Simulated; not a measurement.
# CrC3: a trial structure relaxed, part 2 of 4

Where does CrC3 go from the start given, BiF3 (D0_3) type (Fm-3m, No. 225)?

DFT PBE, scalar-relativistic, plane waves, PAW.

### Step 4. Relaxing cell and atoms

The input, input.yaml:

```yaml
crystal:
  lattice:
    - [0.0, 2.519667336, 2.519667336]
    - [2.519667336, 0.0, 2.519667336]
    - [2.519667336, 2.519667336, 0.0]
  atoms:
    - { symbol: Cr, position: [0.0, 0.0, 0.0], spin: 1.52 }
    - { symbol: C, position: [0.5, 0.5, 0.5] }
    - { symbol: C, position: [0.25, 0.25, 0.25] }
    - { symbol: C, position: [0.75, 0.75, 0.75] }
basis:
  ecutwfc: 420
kpoints:
  mp_grid: { grid: [16, 16, 16] }
hamiltonian:
  xc: pbe
scf:
  occupations: { method: gaussian, width: 0.1 }
output:
  forces: true
  stress: true
  eigenvalues: true
  populations: true
magnetization:
  spin_polarized: true
relax:
  adjacent_minimum: "off"
  f_tol: 0.01
  max_steps: 80
  cell: { stress_tol: 0.05 }
```

Started as:

```sh
$ dft run input.yaml --threads 1 --pin off --max-ram 2560MiB --backend cpu --events-out ev --progress --plain --runs-dir out
```

Standard output:

```text
Warning: RAYON_NUM_THREADS=1 ignored (pool sized by the plan → 1); use --threads N
Engine: dft, aarch64-unknown-linux-gnu
Pseudopotentials: kind: paw
Pseudopotential: Cr, paw, valence charge 14, recommended cutoff 420 eV (normal), Cr.paw
Pseudopotential: C, paw, valence charge 4, recommended cutoff 420 eV (normal), C.paw
Functional definition: PBE
  parameter kappa = 0.804
  parameter beta = 0.06672455060314922
  exchange = pbe_x(kappa = kappa, mu = beta*pi^2/3)
  correlation = pbe_c(beta = beta)
Crystal: 4 atoms, lattice volume = 31.993 Å³
Basis set: ecut = 420 eV, 609 PW (Γ), exchange–correlation on 48×48×48 points (8 copies of the dense FFT grid, shifted against one another)
Bands: 18, of which v1, the nominal top of the filled ones, is band 13 counted from 1 (12 counted from 0)
Symmetry: 48 space group operations
Space group: Fm-3m (ITA 225), of the structure as read, at distance tolerance 3.2e-5 Å
Magnetic group: BNS 225.116 (UNI 1618), of the structure as read, at distance tolerance 3.2e-5 Å
k-points: 145 of 4096
Non-local potential: Cr, projectors of the file, l = 0: 3, l = 1: 2, l = 2: 3, l = 3: 1
Non-local potential: C, projectors of the file, l = 0: 2, l = 1: 2, l = 2: 1
PAW form: soft (Blöchl's): semilocal exchange-correlation on the pseudo side does not see the compensation charge
PAW one-centre angular grid: Cr, 590 points (default); XC on 64 Gauss nodes
PAW one-centre angular grid: C, 110 points (default); XC on 64 Gauss nodes
Initial density: superposition of atomic densities (chi_scale 0.1, normalization cell, long waves kept (reshape's long-wave potential 0.00 eV rms))
Starting moments: Σ|m| = 1.52 μB on 1 of 4 sites
Initial wavefunctions: pseudopotential atomic-orbital guess
Functional: x = pbe(κ = 0.804, μ = 0.2195149727645171), c = pbe(β = 0.06672455060314922)
SCF iter   1: F=—  HF=-4120.918055 eV  |F-HF|=—  |Δ(HF+E_count)|=         —  Δρ=1.15e-1 (↑1.15e-1 ↓9.57e-2)  dr2=1.59e1  dr2_m=6.77e-2  M=1.206 μB ∫|m|=1.285 μB  β_m=0.30  ethr=3.10e-3  ⟨swp⟩=4.3  Hψ=21001  notcnv=0
Mixer restart at iter 1: flushing history
preconditioner: auto → Kerker (q_TF=auto, 2.636 Å⁻¹)  [metal: Δε(μ)=0.007 eV  Ē_g=8.097 eV  σ=0.100 eV  W_gap=0.04  n_scr=14 (ndim 8)  ℏωp=27.9 eV  f_vac=0.000  D(μ)=2.43/eV (n_scr^D=26)]
spin=Collinear: Kerker preconditioning applied to the charge; magnetization (m = ρ↑ − ρ↓) channel mixes plain (no charge-response kernel on spin).
SCF iter   2: F=—  HF=-4119.695922 eV  |F-HF|=—  |Δ(HF+E_count)|=    1.22e0  Δρ=3.22e-2 (↑2.55e-2 ↓3.22e-2)  dr2=1.24e0  dr2_m=1.46e-2  M=1.295 μB ∫|m|=1.374 μB  β_m=0.34  ethr=3.10e-3  ⟨swp⟩=2.7  Hψ=12668  notcnv=0  defer=122
SCF iter   3: F=—  HF=-4119.313647 eV  |F-HF|=—  |Δ(HF+E_count)|=   3.82e-1  Δρ=1.51e-2 (↑1.33e-2 ↓1.51e-2)  dr2=8.07e-2  dr2_m=1.59e-2  M=1.324 μB ∫|m|=1.420 μB  β_m=0.67  ethr=3.10e-3  ⟨swp⟩=2.3  Hψ=8551  notcnv=0  defer=121
SCF iter   4: F=—  HF=-4119.444111 eV  |F-HF|=—  |Δ(HF+E_count)|=         —  Δρ=1.72e-2 (↑1.72e-2 ↓7.24e-3)  dr2=6.43e-2  dr2_m=3.75e-2  M=1.500 μB ∫|m|=1.635 μB  β_m=0.67  ethr=3.11e-4  ⟨swp⟩=2.2  Hψ=11076  notcnv=0  defer=121
Mixer restart at iter 4: flushing history
SCF iter   5: F=—  HF=-4119.474852 eV  |F-HF|=—  |Δ(HF+E_count)|=   3.07e-2  Δρ=5.91e-3 (↑4.74e-3 ↓5.91e-3)  dr2=3.30e-3  dr2_m=7.35e-3  M=1.516 μB ∫|m|=1.672 μB  β_m=0.78  ethr=2.47e-4  ⟨swp⟩=2.3  Hψ=8854  notcnv=0  defer=121
SCF iter   6: F=—  HF=-4119.473359 eV  |F-HF|=—  |Δ(HF+E_count)|=   1.49e-3  Δρ=7.64e-3 (↑7.64e-3 ↓1.78e-3)  dr2=1.40e-2  dr2_m=5.98e-3  M=1.563 μB ∫|m|=1.739 μB  β_m=0.78  ethr=1.27e-5  ⟨swp⟩=2.0  Hψ=11294  notcnv=0  defer=129
SCF iter   7: F=—  HF=-4119.470151 eV  |F-HF|=—  |Δ(HF+E_count)|=   3.21e-3  Δρ=3.68e-3 (↑3.68e-3 ↓1.78e-3)  dr2=9.06e-3  dr2_m=4.45e-4  M=1.559 μB ∫|m|=1.756 μB  β_m=0.73  ethr=1.27e-5  ⟨swp⟩=2.1  Hψ=10482  notcnv=0  defer=130
SCF iter   8: F=—  HF=-4119.471771 eV  |F-HF|=—  |Δ(HF+E_count)|=   1.62e-3  Δρ=1.76e-3 (↑1.76e-3 ↓9.71e-4)  dr2=2.33e-3  dr2_m=9.87e-5  M=1.559 μB ∫|m|=1.758 μB  β_m=0.86  ethr=1.27e-5  ⟨swp⟩=1.8  Hψ=7112  notcnv=0  defer=124
SCF iter   9: F=—  HF=-4119.471932 eV  |F-HF|=—  |Δ(HF+E_count)|=   1.61e-4  Δρ=1.47e-4 (↑1.47e-4 ↓7.88e-5)  dr2=4.86e-6  dr2_m=3.01e-6  M=1.562 μB ∫|m|=1.764 μB  β_m=0.88  ethr=8.95e-6  ⟨swp⟩=2.0  Hψ=6743  notcnv=0  defer=127
SCF iter  10: F=—  HF=-4119.471884 eV  |F-HF|=—  |Δ(HF+E_count)|=   4.82e-5  Δρ=4.85e-5 (↑4.33e-5 ↓4.85e-5)  dr2=1.30e-7  dr2_m=5.90e-7  M=1.563 μB ∫|m|=1.766 μB  β_m=0.94  ethr=1.87e-8  ⟨swp⟩=2.2  Hψ=7712  notcnv=0  defer=124
SCF iter  11: F=—  HF=-4119.471885 eV  |F-HF|=—  |Δ(HF+E_count)|=   6.14e-7  Δρ=1.25e-5 (↑1.25e-5 ↓6.72e-6)  dr2=7.44e-8  dr2_m=1.55e-8  M=1.563 μB ∫|m|=1.767 μB  β_m=0.97  ethr=5.01e-10  ⟨swp⟩=2.0  Hψ=9094  notcnv=0  defer=124
SCF iter  12: F=-4119.471885 eV  HF=-4119.471885 eV  |F-HF|=1.89e-8  |Δ(HF+E_count)|=   1.05e-8  Δρ=5.71e-6 (↑5.71e-6 ↓2.36e-6)  dr2=2.14e-8  dr2_m=1.82e-9  M=1.563 μB ∫|m|=1.767 μB  ethr=2.86e-10  ⟨swp⟩=3.7  Hψ=17806  notcnv=0
SCF 1 converged in 12 iterations: F = -4119.471885 eV  dr2 = 2.14e-8
relax step   1: F+E_penalty+E_count = -4119.47188477 eV  Δ(F+E_penalty+E_count) = +0.000e0 eV  max|allowed force component| = 1.480e-16 eV/Å  Δτ_max = 0.0000 Å  P = -0.343 GPa  Ω = 31.993 Å³  (12 SCF iters, dr2 threshold 1.00e-7 eV, accepted)
Crystal: 4 atoms, lattice volume = 31.962 Å³
Initial density: handed on by an earlier stage of this run
Starting moments: Σ|m| = 1.52 μB on 1 of 4 sites; this step starts from the density that it was given
Initial wavefunctions: those handed on with the density
iter 1 solved again at ethr=1.49e-7 eV; its pass at ethr=3.10e-3 eV (dr2=3.88e-5 eV) is discarded
SCF iter   1: F=—  HF=-4119.472023 eV  |F-HF|=—  |Δ(HF+E_count)|=         —  Δρ=3.55e-4 (↑3.55e-4 ↓1.12e-4)  dr2=3.87e-5  dr2_m=1.29e-5  M=1.559 μB ∫|m|=1.763 μB  β_m=0.65  ethr=1.49e-7  ⟨swp⟩=1.0  Hψ=25281  notcnv=0
preconditioner: auto → none  [metal: Δε(μ)=0.014 eV  Ē_g=7.718 eV  σ=0.100 eV  W_gap=0.08  n_scr=8 (ndim 8)  ℏωp=27.9 eV  f_vac=0.000  D(μ)=2.53/eV (n_scr^D=26)]
SCF iter   2: F=—  HF=-4119.471983 eV  |F-HF|=—  |Δ(HF+E_count)|=   4.05e-5  Δρ=2.52e-4 (↑2.22e-4 ↓2.52e-4)  dr2=6.59e-5  dr2_m=1.24e-7  M=1.560 μB ∫|m|=1.764 μB  β_m=0.33  ethr=1.49e-7  ⟨swp⟩=2.0  Hψ=9075  notcnv=0
SCF iter   3: F=—  HF=-4119.472005 eV  |F-HF|=—  |Δ(HF+E_count)|=   2.28e-5  Δρ=1.07e-4 (↑8.87e-5 ↓1.07e-4)  dr2=2.83e-7  dr2_m=2.65e-6  M=1.560 μB ∫|m|=1.763 μB  β_m=0.62  ethr=1.49e-7  ⟨swp⟩=2.4  Hψ=8812  notcnv=0
SCF iter   4: F=—  HF=-4119.472012 eV  |F-HF|=—  |Δ(HF+E_count)|=   7.09e-6  Δρ=5.51e-5 (↑5.29e-5 ↓5.51e-5)  dr2=4.92e-6  dr2_m=3.60e-8  M=1.559 μB ∫|m|=1.763 μB  β_m=0.62  ethr=1.09e-9  ⟨swp⟩=2.2  Hψ=9156  notcnv=0
SCF iter   5: F=—  HF=-4119.472012 eV  |F-HF|=—  |Δ(HF+E_count)|=   6.91e-7  Δρ=3.38e-5 (↑3.38e-5 ↓1.06e-5)  dr2=5.58e-7  dr2_m=8.23e-8  M=1.560 μB ∫|m|=1.763 μB  β_m=0.58  ethr=1.09e-9  ⟨swp⟩=2.2  Hψ=8477  notcnv=0
SCF iter   6: F=—  HF=-4119.472012 eV  |F-HF|=—  |Δ(HF+E_count)|=   2.71e-7  Δρ=1.22e-5 (↑1.22e-5 ↓5.77e-6)  dr2=9.95e-8  dr2_m=7.89e-9  M=1.560 μB ∫|m|=1.763 μB  β_m=0.79  ethr=1.09e-9  ⟨swp⟩=2.1  Hψ=6894  notcnv=0
SCF iter   7: F=—  HF=-4119.472013 eV  |F-HF|=—  |Δ(HF+E_count)|=   4.61e-7  Δρ=5.05e-6 (↑5.05e-6 ↓2.17e-6)  dr2=1.78e-8  dr2_m=1.12e-9  M=1.560 μB ∫|m|=1.763 μB  β_m=0.86  ethr=3.83e-10  ⟨swp⟩=2.0  Hψ=8751  notcnv=0
SCF iter   8: F=-4119.472013 eV  HF=-4119.472013 eV  |F-HF|=5.61e-8  |Δ(HF+E_count)|=   6.90e-8  Δρ=8.67e-6 (↑8.67e-6 ↓3.93e-6)  dr2=6.07e-8  dr2_m=2.01e-9  M=1.560 μB ∫|m|=1.763 μB  ethr=6.83e-11  ⟨swp⟩=1.0  Hψ=15170  notcnv=0
SCF 2 converged in 8 iterations: F = -4119.472013 eV  dr2 = 6.07e-8
relax step   2: F+E_penalty+E_count = -4119.47201254 eV  Δ(F+E_penalty+E_count) = -1.278e-4 eV  max|allowed force component| = 3.227e-16 eV/Å  Δτ_max = 0.0000 Å  P = -0.147 GPa  Ω = 31.962 Å³  energy of the carried Pulay correction = +8.044e-5 eV  (8 SCF iters, dr2 threshold 2.94e-7 eV, accepted)
Crystal: 4 atoms, lattice volume = 31.939 Å³
iter 1 solved again at ethr=8.36e-8 eV; its pass at ethr=3.10e-3 eV (dr2=2.17e-5 eV) is discarded
SCF iter   1: F=—  HF=-4119.472090 eV  |F-HF|=—  |Δ(HF+E_count)|=         —  Δρ=2.68e-4 (↑2.68e-4 ↓8.45e-5)  dr2=2.17e-5  dr2_m=7.35e-6  M=1.557 μB ∫|m|=1.760 μB  β_m=0.65  ethr=8.36e-8  ⟨swp⟩=1.0  Hψ=25287  notcnv=0
preconditioner: auto → none  [metal: Δε(μ)=0.015 eV  Ē_g=7.722 eV  σ=0.100 eV  W_gap=0.09  n_scr=8 (ndim 8)  ℏωp=27.9 eV  f_vac=0.000  D(μ)=2.54/eV (n_scr^D=26)]
SCF iter   2: F=—  HF=-4119.472066 eV  |F-HF|=—  |Δ(HF+E_count)|=   2.31e-5  Δρ=1.90e-4 (↑1.66e-4 ↓1.90e-4)  dr2=3.70e-5  dr2_m=7.55e-8  M=1.558 μB ∫|m|=1.760 μB  β_m=0.33  ethr=8.35e-8  ⟨swp⟩=2.0  Hψ=9075  notcnv=0
SCF iter   3: F=—  HF=-4119.472080 eV  |F-HF|=—  |Δ(HF+E_count)|=   1.30e-5  Δρ=8.08e-5 (↑6.75e-5 ↓8.08e-5)  dr2=1.59e-7  dr2_m=1.52e-6  M=1.557 μB ∫|m|=1.760 μB  β_m=0.62  ethr=8.35e-8  ⟨swp⟩=2.4  Hψ=8823  notcnv=0
SCF iter   4: F=—  HF=-4119.472084 eV  |F-HF|=—  |Δ(HF+E_count)|=   4.09e-6  Δρ=4.20e-5 (↑3.97e-5 ↓4.20e-5)  dr2=2.82e-6  dr2_m=1.87e-8  M=1.557 μB ∫|m|=1.760 μB  β_m=0.62  ethr=6.12e-10  ⟨swp⟩=2.2  Hψ=9160  notcnv=0
SCF iter   5: F=—  HF=-4119.472083 eV  |F-HF|=—  |Δ(HF+E_count)|=   3.99e-7  Δρ=2.60e-5 (↑2.60e-5 ↓8.06e-6)  dr2=3.25e-7  dr2_m=4.91e-8  M=1.558 μB ∫|m|=1.760 μB  β_m=0.58  ethr=6.12e-10  ⟨swp⟩=2.3  Hψ=8564  notcnv=0
SCF iter   6: F=—  HF=-4119.472083 eV  |F-HF|=—  |Δ(HF+E_count)|=   1.49e-7  Δρ=9.38e-6 (↑9.38e-6 ↓4.38e-6)  dr2=5.73e-8  dr2_m=4.76e-9  M=1.558 μB ∫|m|=1.760 μB  β_m=0.79  ethr=6.12e-10  ⟨swp⟩=2.0  Hψ=6916  notcnv=0
SCF iter   7: F=—  HF=-4119.472084 eV  |F-HF|=—  |Δ(HF+E_count)|=   2.65e-7  Δρ=3.82e-6 (↑3.82e-6 ↓1.70e-6)  dr2=1.04e-8  dr2_m=6.33e-10  M=1.558 μB ∫|m|=1.760 μB  β_m=0.86  ethr=2.20e-10  ⟨swp⟩=2.0  Hψ=8745  notcnv=0
SCF iter   8: F=-4119.472084 eV  HF=-4119.472084 eV  |F-HF|=3.04e-8  |Δ(HF+E_count)|=   3.99e-8  Δρ=6.39e-6 (↑6.39e-6 ↓2.89e-6)  dr2=3.29e-8  dr2_m=1.09e-9  M=1.558 μB ∫|m|=1.760 μB  ethr=3.99e-11  ⟨swp⟩=1.4  Hψ=15275  notcnv=0
SCF 3 converged in 8 iterations: F = -4119.472084 eV  dr2 = 3.29e-8
relax step   3: F+E_penalty+E_count = -4119.47208366 eV  Δ(F+E_penalty+E_count) = -7.113e-5 eV  max|allowed force component| = 5.089e-16 eV/Å  Δτ_max = 0.0000 Å  P = -0.000 GPa  Ω = 31.939 Å³  energy of the carried Pulay correction = +1.408e-4 eV  (8 SCF iters, dr2 threshold 5.42e-8 eV, accepted)
Initial wavefunctions: pseudopotential atomic-orbital guess (no wavefunctions were taken with the density)
iter 1 solved again at ethr=1.90e-9 eV; its pass at ethr=3.10e-3 eV (dr2=4.95e-7 eV) is discarded
SCF iter   1: F=—  HF=-4119.471968 eV  |F-HF|=—  |Δ(HF+E_count)|=         —  Δρ=3.03e-6 (↑3.03e-6 ↓3.01e-6)  dr2=1.79e-9  dr2_m=4.14e-11  M=1.558 μB ∫|m|=1.760 μB  β_m=0.65  ethr=1.90e-9  ⟨swp⟩=3.0  Hψ=36436  notcnv=0
preconditioner: auto → none  [metal: Δε(μ)=0.016 eV  Ē_g=7.722 eV  σ=0.100 eV  W_gap=0.09  n_scr=8 (ndim 8)  ℏωp=27.9 eV  f_vac=0.000  D(μ)=2.54/eV (n_scr^D=26)]
SCF iter   2: F=—  HF=-4119.471968 eV  |F-HF|=—  |Δ(HF+E_count)|=   4.03e-9  Δρ=1.55e-6 (↑1.55e-6 ↓1.11e-6)  dr2=9.68e-10  dr2_m=5.29e-11  M=1.558 μB ∫|m|=1.760 μB  β_m=0.53  ethr=6.87e-12  ⟨swp⟩=2.0  Hψ=7821  notcnv=0
SCF iter   3: F=—  HF=-4119.471968 eV  |F-HF|=—  |Δ(HF+E_count)|=   3.76e-9  Δρ=7.15e-7 (↑6.48e-7 ↓7.15e-7)  dr2=1.53e-10  dr2_m=5.70e-12  M=1.558 μB ∫|m|=1.760 μB  β_m=0.51  ethr=3.72e-12  ⟨swp⟩=2.0  Hψ=9078  notcnv=0
SCF iter   4: F=—  HF=-4119.471968 eV  |F-HF|=—  |Δ(HF+E_count)|=  3.93e-10  Δρ=6.57e-7 (↑6.57e-7 ↓2.23e-7)  dr2=1.28e-10  dr2_m=4.25e-11  M=1.558 μB ∫|m|=1.760 μB  β_m=0.75  ethr=1.00e-12  ⟨swp⟩=2.4  Hψ=7487  notcnv=0
SCF iter   5: F=—  HF=-4119.471968 eV  |F-HF|=—  |Δ(HF+E_count)|=  7.16e-10  Δρ=4.70e-7 (↑4.70e-7 ↓1.31e-7)  dr2=9.49e-11  dr2_m=1.37e-11  M=1.558 μB ∫|m|=1.760 μB  β_m=0.79  ethr=1.00e-12  ⟨swp⟩=2.0  Hψ=7123  notcnv=0
SCF iter   6: F=—  HF=-4119.471968 eV  |F-HF|=—  |Δ(HF+E_count)|=  3.16e-10  Δρ=2.96e-7 (↑2.74e-7 ↓2.96e-7)  dr2=1.42e-10  dr2_m=4.65e-13  M=1.558 μB ∫|m|=1.760 μB  β_m=0.54  ethr=1.00e-12  ⟨swp⟩=2.4  Hψ=8373  notcnv=0
SCF iter   7: F=-4119.471968 eV  HF=-4119.471968 eV  |F-HF|=9.09e-13  |Δ(HF+E_count)|=  2.73e-11  Δρ=4.08e-8 (↑2.73e-8 ↓4.08e-8)  dr2=1.50e-12  dr2_m=5.70e-14  M=1.558 μB ∫|m|=1.760 μB  ethr=1.00e-12  ⟨swp⟩=2.1  Hψ=14768  notcnv=0
SCF 4 converged in 7 iterations: F = -4119.471968 eV  dr2 = 1.50e-12
relax step   4: F+E_penalty+E_count = -4119.47196843 eV  Δ(F+E_penalty+E_count) = +1.152e-4 eV  max|allowed force component| = 6.014e-16 eV/Å  Δτ_max = 0.0000 Å  P = -0.006 GPa  Ω = 31.939 Å³  stress off target by 6.16e-3 GPa  SCF on the basis re-selected at this cell (its energy is not comparable with the rows above)  (7 SCF iters)
basis re-selected at this cell: Δ(F+E_penalty+E_count) = +1.152e-4 eV, ΔP = -0.006 GPa vs the last step (what re-selecting the basis moved, of the pressure what is left beyond the Pulay correction that the steps carried, after the strain that the cell walked since its last selection, with what the two solves' SCF thresholds leave and, on support functions, any second-order correction that the steps lacked; it is no measure of the basis error at this ecutwfc). This SCF's stress stands 6.16e-3 GPa from its target on what of the cell is left free (relax.cell.stress_tol is 5.00e-2 GPa) and its largest allowed force component is 6.01e-16 eV/Å (relax.f_tol is 1.00e-2 eV/Å): within both
SCF converged after 7 iterations
Magnetization: 1.5577 μB (13.7789 up, 12.2211 down)
Absolute magnetization: 1.7600 μB (∫|ρ↑−ρ↓|, with the PAW one-centre terms)
Spin contamination: 0.0801 ħ² per cell (⟨S²⟩ above its minimum at these occupations)
Per-site moments (μB) at R_I (Å): [(1.37862666188356, 0.899607098477509), (-0.00710212587145693, 0.8996070984775092), (-0.034019036965604134, 0.8996070984775094), (-0.034019036965603905, 0.899607098477509)]
Free energy (F): -4119.471968 eV
Harris-Foulkes:  -4119.471968 eV  (|F-HF|=9.09e-13)
Internal energy: -4119.459287 eV  (E = F + TS)
E sigma→0 (E₀):  -4119.465628 eV
Entropy (-TS):   -0.012682 eV (-3.170 meV/atom)
Fermi energy:    14.117635 eV
--- Per-component energies (eV) ---
  E_band       = -134.674585
  E_kinetic    = 585.731291
  E_local      = -1616.107055  (includes V_loc(G=0)·N_el)
  E_nonlocal   = 164.705439
  E_hartree    = 668.373330
  E_xc         = -279.962083
  E_vxc        = -351.756214  (∫ρ·V_xc dr)
  E_paw        = -1488.490294  (= ΣΔE_a)
  E_vpaw       = -253.995111  (= ΣTr[D̂ρ^β])
  E_aug_tail   = 0.000388  (compensation charges beyond the density's cutoff)
  E_ewald      = -2153.710303
  E_smearing   = -0.012682  (= −TS)
  E_closure    = -0.000000  (closes the sum)
  Σ components = -4119.471968   (vs F -4119.471968, Δ=0.00e0)
--- Forces (eV/Å), atoms counted from 1 ---
  atom   1  Cr     0.00000000    -0.00000000     0.00000000
  atom   2  C      0.00000000     0.00000000     0.00000000
  atom   3  C      0.00000000    -0.00000000     0.00000000
  atom   4  C     -0.00000000    -0.00000000    -0.00000000
  max |Σ_I F_I| component: 4.07e-16 eV/Å
--- Stress (GPa, compression-positive) ---
       -0.006163      -0.000000      -0.000000
       -0.000000      -0.006163      -0.000000
       -0.000000      -0.000000      -0.006163
  P = ⅓ Tr σ = -0.0062 GPa (-0.062 kbar)
--- Band table (eV; the first three rows and the last of 290) ---
  k-point 0 ↑: bands = ["-58.2699", "-29.6292", "-29.6292", "-29.6292", "-2.6275", "8.2003", "8.8038", "8.8038", "8.8038", "10.6842", "11.7689", "11.7689", "11.7689", "12.6932", "12.6932", "17.0927", "17.0927", "17.0927"]
  k-point 1 ↑: bands = ["-58.2698", "-29.6308", "-29.6295", "-29.6295", "-2.5674", "7.5794", "8.8030", "8.8030", "9.2751", "10.3230", "11.5390", "11.5390", "12.3984", "13.0015", "13.0015", "16.4530", "16.8618", "16.8618"]
  k-point 2 ↑: bands = ["-58.2695", "-29.6350", "-29.6301", "-29.6301", "-2.3879", "6.6720", "8.7868", "8.7868", "9.2233", "10.5627", "11.2142", "11.2142", "13.4453", "13.5681", "13.5681", "15.5247", "16.3934", "16.3934"]
  k-point 144 ↓: bands = ["-56.6442", "-28.0657", "-28.0657", "-28.0530", "2.1951", "2.8110", "2.8110", "6.5691", "10.7885", "10.7885", "13.3401", "14.1256", "14.7350", "15.9805", "16.5381", "16.5381", "16.9666", "18.2964"]
--- Relaxed structure (3 steps of the walk, 3 accepted, 1 SCFs on fresh bases) ---
  F+E_penalty+E_count = -4119.47196843 eV   max|allowed force component| = 6.014e-16 eV/Å   (the final SCF, on the basis selected at the relaxed cell)
  cell:  # Å, volume = 31.9393 Å³
    - [-3.821529024671692e-35, 2.518246790161882, 2.518246790161882]
    - [2.518246790161882, 1.4649194594574818e-34, 2.518246790161882]
    - [2.518246790161882, 2.518246790161882, 7.643058049343384e-35]
  atoms:
    - { symbol: Cr, position: [2.9608951573196026e-35, -1.3829122087716262e-34, -4.2298502247422895e-36] }
    - { symbol: C, position: [0.5, 0.5, 0.5] }
    - { symbol: C, position: [0.25, 0.25, 0.25] }
    - { symbol: C, position: [0.7500000000000001, 0.7500000000000001, 0.7500000000000001] }
--- Löwdin populations: 4 sites ---
  site symbol       q [e]    m [muB]
     0     Cr     13.2161     1.5981
     1      C      4.1376    -0.0002
     2      C      4.2747    -0.0290
     3      C      4.2747    -0.0290
  spilling = 0.003730 (of n_electrons = 26.000000)
```

Wall time 39 s (1 thread of Arm Neoverse V2, shared host); peak memory 0.42 GiB.

The steps of the relaxation:

| step | energy from step 1 (eV/cell) | largest force component (eV/Å) | pressure (GPa) | volume (Å³) |
| --- | --- | --- | --- | --- |
| 1 | 0.0000 | 0.0000 | -0.34 | 31.99 |
| 2 | -0.0001 | 0.0000 | -0.15 | 31.96 |
| 3 | -0.0002 | 0.0000 | 0.00 | 31.94 |
| 4 | -0.0001 | 0.0000 | -0.01 | 31.94 |

Step 1 is the start. Step 4 repeats the geometry before it on a plane-wave basis chosen anew for that cell, so its energy need not be comparable with the rows above.

Lengths and angles in the start's conventional setting:

|  | before | after | change |
| --- | --- | --- | --- |
| a (Å) | 5.039 | 5.036 | -0.1 % |
| b (Å) | 5.039 | 5.036 | -0.1 % |
| c (Å) | 5.039 | 5.036 | -0.1 % |
| volume (Å³/atom) | 8.00 | 7.98 | -0.2 % |
| shortest distance (Å) | 2.182 | 2.181 | -0.1 % |
| space group (0.01 Å) | Fm-3m | Fm-3m | same |

The run keeps the 48 symmetry operations of the start, so it could not have lowered the symmetry.

By site:

```csv
atom,moment in the atom's sphere (μB),Löwdin electrons
Cr1,1.38,13.22
C2,-0.01,4.14
C3,-0.03,4.27
C4,-0.03,4.27
```

[end of part 2 of 4]
